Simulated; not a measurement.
# CH5BO2: molecular dynamics, part 2 of 2

Aim: follow the molecule's vibrations and see whether its bonds hold. The start is relaxed first. Runs: 40 steps of 2 fs at constant energy, with velocities drawn for 500 K; 250 steps of 0.5 fs at constant energy, with velocities drawn for 700 K. SMILES of the start: CB(O)O.

RKS CAM-B3LYP-D4/def2-SVP. The steps go on from the part before.

### 6 Run 2

250 steps of 0.5 fs at constant energy, with velocities drawn for 700 K, from the relaxed start.

The input, input.yaml:

```yaml
crystal:
  periodic: [false, false, false]
  atoms:
    - { symbol: B, position_ang: [0.00739, -0.141101, -0.048624] }
    - { symbol: O, position_ang: [-0.014336, -0.120022, 1.316769] }
    - { symbol: H, position_ang: [-0.87613, -0.258506, 1.724239] }
    - { symbol: C, position_ang: [1.383152, 0.032366, -0.782514] }
    - { symbol: H, position_ang: [1.834824, -0.962249, -0.937112] }
    - { symbol: H, position_ang: [1.264052, 0.490333, -1.774529] }
    - { symbol: H, position_ang: [2.094889, 0.622761, -0.188661] }
    - { symbol: O, position_ang: [-1.116383, -0.330776, -0.801258] }
    - { symbol: H, position_ang: [-1.933757, -0.461005, -0.30851] }
basis:
  gaussian: { orbitals: def2-SVP }
hamiltonian:
  xc: cam_b3lyp
  dispersion: d4
md:
  timestep: 0.5
  n_steps: 250
  ensemble: nve
  temperature: 700.0
  initial_velocities: maxwell_boltzmann
  seed: 33384
```

Command:

```
$ dft run input.yaml --threads 2 --pin off --max-ram 3072MiB --backend cpu --events-out ev --progress --plain --runs-dir out
```

The log of the run, cut to the lines that bear on the results:

```text
Warning: RAYON_NUM_THREADS=2 ignored (pool sized by the plan → 2); use --threads N
[...]
Functional definition: CAM-B3LYP
[...]
882 factors; integrals over basis functions are off by at most 3.7e-4 eV
257 factors; integrals over basis functions are off by at most 1.3e-6 eV
[...]
mean field -5885.22629834 eV, -216.2780773144 hartree, gradient 1.7e-5 eV, S^2 0.000000; 0 other end points of the search recorded, 0 dependent functions left out
[...]
reference -5885.22639799 eV, -216.2780809764 hartree; 16, 16 occupied and 65, 65 virtual orbitals, 882 factors
md step     0: t =     0.00 fs  T =   700.0 K  F+E_penalty+E_count = -5885.32237526 eV  E_kin = 0.633374 eV  conserved = -5884.68900126 eV  (24 SCF iters)
[...]
md step    17: t =     8.50 fs  T =   342.4 K  F+E_penalty+E_count = -5884.99733502 eV  E_kin = 0.309800 eV  conserved = -5884.68753472 eV  (26 SCF iters, 3 dispersion substeps)
[...]
md step    34: t =    17.00 fs  T =   400.8 K  F+E_penalty+E_count = -5885.05061173 eV  E_kin = 0.362666 eV  conserved = -5884.68794565 eV  (25 SCF iters, 3 dispersion substeps)
[...]
md step    51: t =    25.50 fs  T =   521.6 K  F+E_penalty+E_count = -5885.16011960 eV  E_kin = 0.471992 eV  conserved = -5884.68812734 eV  (26 SCF iters, 3 dispersion substeps)
[...]
md step    68: t =    34.00 fs  T =   501.1 K  F+E_penalty+E_count = -5885.14114928 eV  E_kin = 0.453406 eV  conserved = -5884.68774309 eV  (25 SCF iters, 3 dispersion substeps)
md step    69: t =    34.50 fs  T =   528.0 K  F+E_penalty+E_count = -5885.16565873 eV  E_kin = 0.477734 eV  conserved = -5884.68792467 eV  (25 SCF iters, 3 dispersion substeps)
md step    70: t =    35.00 fs  T =   504.7 K  F+E_penalty+E_count = -5885.14333778 eV  E_kin = 0.456625 eV  conserved = -5884.68671278 eV  (25 SCF iters, 3 dispersion substeps)
```

### 7 More of the same log: dynamics from the start

Output, continued, cut to the lines that bear on the results:

```text
md step    71: t =    35.50 fs  T =   448.3 K  F+E_penalty+E_count = -5885.09076010 eV  E_kin = 0.405670 eV  conserved = -5884.68509018 eV  (25 SCF iters, 3 dispersion substeps)
[...]
md step    94: t =    47.00 fs  T =   472.2 K  F+E_penalty+E_count = -5885.11330190 eV  E_kin = 0.427258 eV  conserved = -5884.68604382 eV  (26 SCF iters, 3 dispersion substeps)
[...]
md step   117: t =    58.50 fs  T =   338.0 K  F+E_penalty+E_count = -5884.98776373 eV  E_kin = 0.305860 eV  conserved = -5884.68190343 eV  (26 SCF iters, 3 dispersion substeps)
[...]
md step   140: t =    70.00 fs  T =   451.8 K  F+E_penalty+E_count = -5885.09412648 eV  E_kin = 0.408778 eV  conserved = -5884.68534879 eV  (26 SCF iters, 3 dispersion substeps)
[...]
md step   161: t =    80.50 fs  T =   346.0 K  F+E_penalty+E_count = -5884.99657150 eV  E_kin = 0.313042 eV  conserved = -5884.68352954 eV  (26 SCF iters, 3 dispersion substeps)
md step   162: t =    81.00 fs  T =   409.3 K  F+E_penalty+E_count = -5885.05501380 eV  E_kin = 0.370306 eV  conserved = -5884.68470733 eV  (26 SCF iters, 3 dispersion substeps)
```

### 8 The log goes on: dynamics from the start

Output, continued, cut to the lines that bear on the results:

```text
md step   163: t =    81.50 fs  T =   472.5 K  F+E_penalty+E_count = -5885.11374740 eV  E_kin = 0.427512 eV  conserved = -5884.68623531 eV  (25 SCF iters, 3 dispersion substeps)
[...]
md step   181: t =    90.50 fs  T =   523.0 K  F+E_penalty+E_count = -5885.16088804 eV  E_kin = 0.473229 eV  conserved = -5884.68765907 eV  (25 SCF iters, 3 dispersion substeps)
[...]
md step   199: t =    99.50 fs  T =   318.2 K  F+E_penalty+E_count = -5884.97504446 eV  E_kin = 0.287885 eV  conserved = -5884.68715954 eV  (24 SCF iters, 3 dispersion substeps)
[...]
md step   217: t =   108.50 fs  T =   556.1 K  F+E_penalty+E_count = -5885.19138793 eV  E_kin = 0.503186 eV  conserved = -5884.68820169 eV  (26 SCF iters, 3 dispersion substeps)
[...]
Total energy: -5885.10141578 eV, -216.2734879651 hartree
Atom 0 at    -0.035492    -0.088832    -0.053343 Å, force     2.269990    -0.178056    -0.024237 eV/Å
Atom 1 at    -0.013741    -0.005381     1.302921 Å, force    -1.604935     0.736520     0.754993 eV/Å
Atom 2 at    -0.906888     0.128351     1.698610 Å, force     0.955217    -0.383418    -0.184191 eV/Å
Atom 3 at     1.350872     0.036579    -0.774131 Å, force    -0.002297     0.354597    -0.280547 eV/Å
Atom 4 at     1.247113     0.311034    -1.858268 Å, force     0.245873    -0.418025     0.739050 eV/Å
Atom 5 at     2.039837     0.731929    -0.261680 Å, force    -0.127482    -0.097533    -0.158074 eV/Å
Atom 6 at     1.764838    -0.980789    -0.635795 Å, force     0.218538     0.116483    -0.429607 eV/Å
Atom 7 at    -1.057406    -0.497541    -0.800609 Å, force    -1.732930     0.161105    -0.124810 eV/Å
Atom 8 at    -1.862049    -0.542621    -0.267223 Å, force    -0.221974    -0.291673    -0.292577 eV/Å
Dipole moment:    -0.527156     0.047327     0.263232 e Å
```

It took 4.9 min on 2 threads of Arm Neoverse V2, shared host; peak memory 0.16 GiB.

### 9 What the atoms did

One step in 13; energies are changes from step 0:

| time (fs) | T (K) | potential energy change (meV/atom) | total energy change (meV/atom) |
| --- | --- | --- | --- |
| 0.0 | 700 | 0.0 | 0.00 |
| 6.5 | 172 | 53.9 | 0.87 |
| 13.0 | 430 | 27.3 | 0.23 |
| 19.5 | 245 | 46.5 | 0.78 |
| 26.0 | 512 | 19.0 | 0.12 |
| 32.5 | 307 | 40.3 | 0.81 |
| 39.0 | 424 | 27.9 | 0.19 |
| 45.5 | 315 | 39.4 | 0.75 |
| 52.0 | 389 | 31.5 | 0.22 |
| 58.5 | 338 | 37.2 | 0.79 |
| 65.0 | 469 | 23.3 | 0.10 |
| 71.5 | 289 | 42.0 | 0.72 |
| 78.0 | 385 | 32.0 | 0.29 |
| 84.5 | 320 | 39.0 | 0.82 |
| 91.0 | 539 | 16.2 | 0.05 |
| 97.5 | 174 | 53.6 | 0.67 |
| 104.0 | 482 | 22.2 | 0.27 |
| 110.5 | 360 | 35.0 | 0.77 |
| 117.0 | 417 | 28.6 | 0.14 |
| 123.5 | 235 | 47.4 | 0.65 |
| 125.0 | 457 | 24.6 | 0.14 |

time (fs), T (K) and a bar:
```
      0.0        700 ##############################
      5.5        355 #########
     11.0        265 ####
     16.5        361 #########
     21.5        554 #####################
     27.0        359 #########
     32.5        307 ######
     38.0        367 ##########
     43.5        479 #################
     49.0        351 #########
     54.5        271 ####
     60.0        474 ################
     65.0        469 ################
     70.5        376 ##########
     76.0        244 ##
     81.5        472 ################
     87.0        445 ##############
     92.5        336 ########
     98.0        207 
    103.5        512 ###################
    108.5        556 #####################
    114.0        330 #######
    119.5        310 ######
    125.0        457 ###############
```

Maxima of the velocity power spectrum (cm⁻¹, relative height; resolution about 530 cm⁻¹): 800 (97), 1400 (70), 3070 (22), 3870 (100).

### 10 Frames from the trajectory

Positions (Å) and forces (eV/Å):

```xyz
9
time_fs=15.5 T=250 dE=0.4142
B     0.020   -0.112   -0.049   -0.724   -0.728    0.438
O    -0.055   -0.128    1.346    4.210    0.331   -3.052
H    -0.844   -0.088    1.780   -3.595   -0.003    1.632
C     1.417    0.039   -0.824    0.203    0.137    1.034
H     1.825   -0.933   -1.131   -0.456   -0.215   -0.540
H     1.386    0.748   -1.656   -0.328   -0.236   -0.479
H     2.275    0.401   -0.234   -0.400    0.208    0.565
O    -1.131   -0.371   -0.794    3.478    0.544   -1.073
H    -1.917   -0.326   -0.321   -2.388   -0.038    1.474
9
time_fs=31.0 T=388 dE=0.2835
B     0.022   -0.180   -0.042    1.119    0.748   -0.183
O    -0.028   -0.080    1.296    0.247   -0.147    0.641
H    -0.941   -0.206    1.525   -0.730   -0.024    0.948
C     1.373    0.031   -0.772   -0.701   -0.125   -1.014
H     1.467   -0.865   -1.441    0.713    0.372    0.667
H     1.194    0.848   -1.522    0.474   -0.187    0.705
H     2.159    0.238   -0.021    0.184   -0.204   -0.757
O    -1.080   -0.348   -0.774   -0.343   -0.290   -1.533
H    -1.898   -0.506   -0.332   -0.962   -0.144    0.528
9
time_fs=47.0 T=472 dE=0.2091
B    -0.013   -0.175   -0.025    0.685    0.148   -0.876
O    -0.024   -0.050    1.335   -1.034   -0.525    1.016
H    -0.801   -0.242    1.934    1.163    0.388   -1.493
C     1.387    0.013   -0.793   -0.633    0.070    0.732
H     1.582   -0.649   -1.637   -0.157   -0.549   -0.035
H     1.386    0.992   -1.259   -0.089    0.760   -0.157
H     2.233    0.006   -0.105    0.269   -0.128    0.168
O    -1.103   -0.368   -0.836   -0.929   -0.559    1.485
H    -1.897   -0.596   -0.290    0.725    0.394   -0.841
9
time_fs=62.5 T=220 dE=0.4413
B     0.008   -0.132   -0.043   -0.903   -0.382    0.327
O     0.001   -0.053    1.335   -3.168   -0.110    0.231
H    -0.969   -0.134    1.696    2.802    0.177   -0.876
C     1.387    0.046   -0.775    0.914   -0.736   -0.594
H     1.412   -0.667   -1.656   -0.181    1.218    0.256
H     1.600    1.130   -1.031   -0.285   -1.072   -0.159
H     2.278   -0.322   -0.202   -0.709    0.458    0.194
O    -1.125   -0.426   -0.815   -0.973    0.517    0.880
H    -2.089   -0.391   -0.500    2.503   -0.070   -0.261
9
time_fs=78.0 T=385 dE=0.2878
B     0.000   -0.138   -0.072    1.942    0.032    0.652
O    -0.042   -0.041    1.274   -0.445    0.337    1.501
H    -0.907   -0.128    1.723    0.702    0.007   -0.453
C     1.374    0.022   -0.778   -0.759    0.478    1.019
H     1.318   -0.289   -1.791    0.294   -0.789   -1.196
H     1.601    1.078   -0.803    0.315    0.793    0.105
H     2.098   -0.462   -0.141    0.816   -0.416   -0.077
O    -1.070   -0.432   -0.766   -3.287    0.006   -0.500
H    -1.843   -0.315   -0.161    0.421   -0.448   -1.051
9
time_fs=94.0 T=377 dE=0.2943
B     0.017   -0.201   -0.041   -0.308    0.853   -0.744
O    -0.046    0.016    1.318    1.879   -0.137   -1.470
H    -0.874   -0.235    1.656   -1.868   -0.346    1.014
C     1.438    0.027   -0.793    0.012    0.616   -0.641
H     1.390   -0.037   -1.935   -0.059   -0.358    1.382
H     1.829    1.079   -0.634   -0.549   -0.795    0.203
H     2.263   -0.623   -0.391   -0.682    0.223   -0.360
O    -1.151   -0.426   -0.789    2.452    0.081   -0.073
H    -1.933   -0.695   -0.337   -0.878   -0.136    0.689
9
time_fs=109.5 T=409 dE=0.2692
B     0.015   -0.144   -0.059   -1.058   -0.411    0.232
O    -0.032    0.006    1.299    2.951    0.173   -1.495
H    -0.819   -0.013    1.760   -2.790   -0.160    1.333
C     1.382    0.037   -0.766   -0.176   -0.543    0.443
H     1.282    0.006   -1.829   -0.204    0.694   -1.191
H     1.854    0.927   -0.359    0.469    0.349   -0.198
H     2.031   -0.828   -0.616    0.266   -0.237    0.668
O    -1.110   -0.455   -0.796    2.883    0.787   -1.323
H    -1.861   -0.709   -0.336   -2.341   -0.651    1.531
9
time_fs=125.0 T=457 dE=0.2211
B    -0.035   -0.089   -0.053    2.270   -0.178   -0.024
O    -0.014   -0.005    1.303   -1.605    0.737    0.755
H    -0.907    0.128    1.699    0.955   -0.383   -0.184
C     1.351    0.037   -0.774   -0.002    0.355   -0.281
H     1.247    0.311   -1.858    0.246   -0.418    0.739
H     2.040    0.732   -0.262   -0.128   -0.098   -0.158
H     1.765   -0.981   -0.636    0.218    0.117   -0.430
O    -1.057   -0.497   -0.801   -1.733    0.161   -0.125
H    -1.862   -0.543   -0.267   -0.222   -0.292   -0.293
```

On run 2: The temperature starts at 700 K and averages 367 K in the second half, where it ranges from 170 to 569 K; a mean near half the start is what vibrations about a minimum give, since they share energy equally between motion and strain. The total energy strays from its start by at most 0.89 meV/atom, 2.4 % of the mean kinetic energy, fair for a step of 0.5 fs. The bonding pattern survives the run.

### 11 Results

What follows sums up all 2 parts.

| quantity | value |
| --- | --- |
| relaxation of the start | 6 moves, 0.515 eV lower |
| run 1: length | 40 steps of 2 fs |
| run 1: temperature, first and last step | 500 and 243 K |
| run 1: temperature, second half | mean 253 K, from 153 to 340 K |
| run 1: potential energy, second half | +29 meV/atom from this run's first step |
| run 1: largest change of the total energy | 7.82 meV/atom |
| run 1: bonds formed or broken | 0 |
| run 2: length | 250 steps of 0.5 fs |
| run 2: temperature, first and last step | 700 and 457 K |
| run 2: temperature, second half | mean 367 K, from 170 to 569 K |
| run 2: potential energy, second half | +34 meV/atom from this run's first step |
| run 2: largest change of the total energy | 0.89 meV/atom |
| run 2: bonds formed or broken | 0 |

**Reading.** Mean temperatures of the second halves: 253 K, 367 K. No bond formed or broke in any run. 125 fs on 9 atoms is far too short and small for converged averages. The nuclei move classically, without zero-point motion, which matters most for hydrogen.
